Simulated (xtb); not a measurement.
**C2H5BO3 (SMILES C=COB(O)O) at GFN0-xTB**

What is the electronic atomisation energy of C2H5BO3 at GFN0-xTB? 

The results are computed with xtb 6.7.1.

6 further runs of the same task are left out: 6 set aside as unsound or not needed.

### Step 1. The structure to begin with

C2H5BO3: 11 atoms, total charge 0, spin state singlet. As SMILES, `C=COB(O)O`. Geometry: relaxed at PBE0-D4/def2-TZVP. This is one conformer, not always the lowest.

Bond lengths: C1–C2 1.322 Å, C2–O3 1.361 Å, O3–B4 1.373 Å, B4–O5 1.363 Å, B4–O6 1.361 Å, C1–H7 1.081 Å, C1–H8 1.083 Å, C2–H9 1.086 Å, O5–H10 0.960 Å, O6–H11 0.959 Å. Some angles: C1–C2–O3 121.7°, C2–O3–B4 122.4°, O3–B4–O5 118.9°, O3–B4–O6 120.6°, O5–B4–O6 120.5°, C1–C2–H9 123.1°, O3–C2–H9 115.2°, C2–C1–H7 119.6°, C2–C1–H8 121.5°, B4–O5–H10 112.4°.

### Step 2. Energy and forces at GFN0-xTB

coord

```
$coord
     -2.488013415682     -2.765236238165      2.243671827768  c
     -1.306556642566     -1.546929805619      0.409125705981  c
      0.291584741030      0.407991870307      0.894596347398  o
      1.523875146898      1.696029196852     -0.989460598854  b
      3.097072145649      3.632998474593     -0.349221387831  o
      1.182779581403      1.052577451417     -3.455931136716  o
     -3.742980535046     -4.309331454597      1.783712489034  h
     -2.229876827058     -2.253498403616      4.208042134317  h
     -1.529922270497     -2.018605446325     -1.574708779651  h
      3.173795026309      3.895859378528      1.443939731827  h
      2.151642165499      2.100241614909     -4.574460029882  h
$end
```

Started as:

```bash
$ xtb --gfn 0 --grad -- coord > run.log
```

Output:

```text
* xtb version 6.7.1
[...]
          :  # basis functions                  34          :
[...]
          :  # electrons                        34          :
[...]
 Zeroth order Hamiltonian       ...        0 min,  0.000 sec ( 12.954%)
[...]
         ::                     SUMMARY                     ::
         :::::::::::::::::::::::::::::::::::::::::::::::::::::
         :: total energy             -18.193418700232 Eh    ::
         :: gradient norm              0.029048254172 Eh/a0 ::
         :: HOMO-LUMO gap              4.559250028660 eV    ::
         ::.................................................::
         :: H0 energy                -18.282306274835 Eh    ::
         :: repulsion energy           0.199597091013 Eh    ::
         :: electrostat energy        -0.067251530742 Eh    ::
         :: -> Gsolv                   0.000000000000 Eh    ::
         ::    -> Gsasa                0.000000000000 Eh    ::
         ::    -> Gshift               0.000000000000 Eh    ::
         :: dispersion energy         -0.002547174443 Eh    ::
         :: short-range corr.         -0.040910811225 Eh    ::
         :: add. restraining           0.000000000000 Eh    ::
         :: total charge              -0.000000000000 e     ::
         :::::::::::::::::::::::::::::::::::::::::::::::::::::
[...]
        17        2.0000           -0.4056897             -11.0394 (HOMO)
        18                         -0.2381403              -6.4801 (LUMO)
[...]
     #   Z          covCN         q      C6AA      α(0)
     1   6 c        2.833    -0.389    41.516    10.525
     2   6 c        2.783     0.181    25.462     8.239
     3   8 o        1.642    -0.268    18.315     5.789
     4   5 b        2.387     0.258    34.857    10.444
     5   8 o        1.593    -0.458    21.877     6.324
     6   8 o        1.593    -0.467    22.066     6.352
     7   1 h        0.926     0.175     1.234     1.737
     8   1 h        0.925     0.202     1.089     1.632
     9   1 h        0.925     0.117     1.636     2.000
    10   1 h        0.806     0.317     0.671     1.287
    11   1 h        0.806     0.331     0.635     1.251
[...]
          | TOTAL ENERGY              -18.193418700232 Eh   |
          | GRADIENT NORM               0.029048254172 Eh/α |
          | HOMO-LUMO GAP               4.559250028660 eV   |
           -------------------------------------------------
[...]
```

Standard error:

```text
normal termination of xtb
```

It took 0.025 s on 1 thread of Intel Xeon Platinum 8488C (Sapphire Rapids), shared host.

### Step 3. The B atom: a single-point energy at GFN0-xTB

xtb.inp

```
$chrg 0
$spin 1
$end
```

in.coord

```
$coord angs
     0.0000000     0.0000000     0.0000000  B
$end
```

Run the same way, it converges to -1.11287 Eh (log not shown).

### Step 4. The C atom: the energy at GFN0-xTB

in.coord

```
$coord angs
     0.0000000     0.0000000     0.0000000  C
$end
```

Run the same way, it converges to -1.87986 Eh (log not shown).

### Step 5. The H atom: a single-point energy at GFN0-xTB

in.coord

```
$coord angs
     0.0000000     0.0000000     0.0000000  H
$end
```

Run the same way, it converges to -0.43814 Eh (log not shown).

### Step 6. The O atom: a single-point energy at GFN0-xTB

coord

```
$coord angs
     0.0000000     0.0000000     0.0000000  O
$end
```

Run the same way, it converges to -3.06034 Eh (log not shown).

### Step 7. Outcome

At GFN0-xTB:

```
                                quantity         value
                  molecule: total energy  -18.19342 Eh
                 molecule: dipole moment        2.14 D
                   molecule: HOMO energy     -11.04 eV
                   molecule: LUMO energy      -6.48 eV
                 molecule: HOMO–LUMO gap       4.56 eV
             molecule: dispersion energy  -6.69 kJ/mol
      molecule: largest force on an atom    0.979 eV/Å
molecule: mean polarisability (D4 model)    55.6 bohr³
                    B atom: total energy   -1.11287 Eh
                   B atom: dipole moment        0.00 D
     B atom: HOMO energy (partly filled)      -7.18 eV
                     B atom: LUMO energy      -7.18 eV
  B atom: mean polarisability (D4 model)    22.1 bohr³
                    C atom: total energy   -1.87986 Eh
                   C atom: dipole moment        0.00 D
     C atom: HOMO energy (partly filled)      -9.80 eV
                     C atom: LUMO energy      -9.80 eV
  C atom: mean polarisability (D4 model)    12.3 bohr³
                    H atom: total energy   -0.43814 Eh
                   H atom: dipole moment        0.00 D
     H atom: HOMO energy (partly filled)     -11.92 eV
  H atom: mean polarisability (D4 model)     5.0 bohr³
                    O atom: total energy   -3.06034 Eh
                   O atom: dipole moment        0.00 D
     O atom: HOMO energy (partly filled)     -11.84 eV
  O atom: mean polarisability (D4 model)     5.2 bohr³
           electronic atomisation energy     53.038 eV
```

The method runs without spin polarisation, so open shells lack the exchange term that lowers high spin: such energies come out too high. The largest force (molecule) is 0.98 eV/Å: the shape isn't a stationary point for this species at this level. Taking the molecule apart into free atoms costs 53.04 eV (1223 kcal/mol), before zero-point energy and without spin-orbit coupling. Tight-binding and semi-empirical models aren't fitted to free atoms, so this value can be far from the true one.
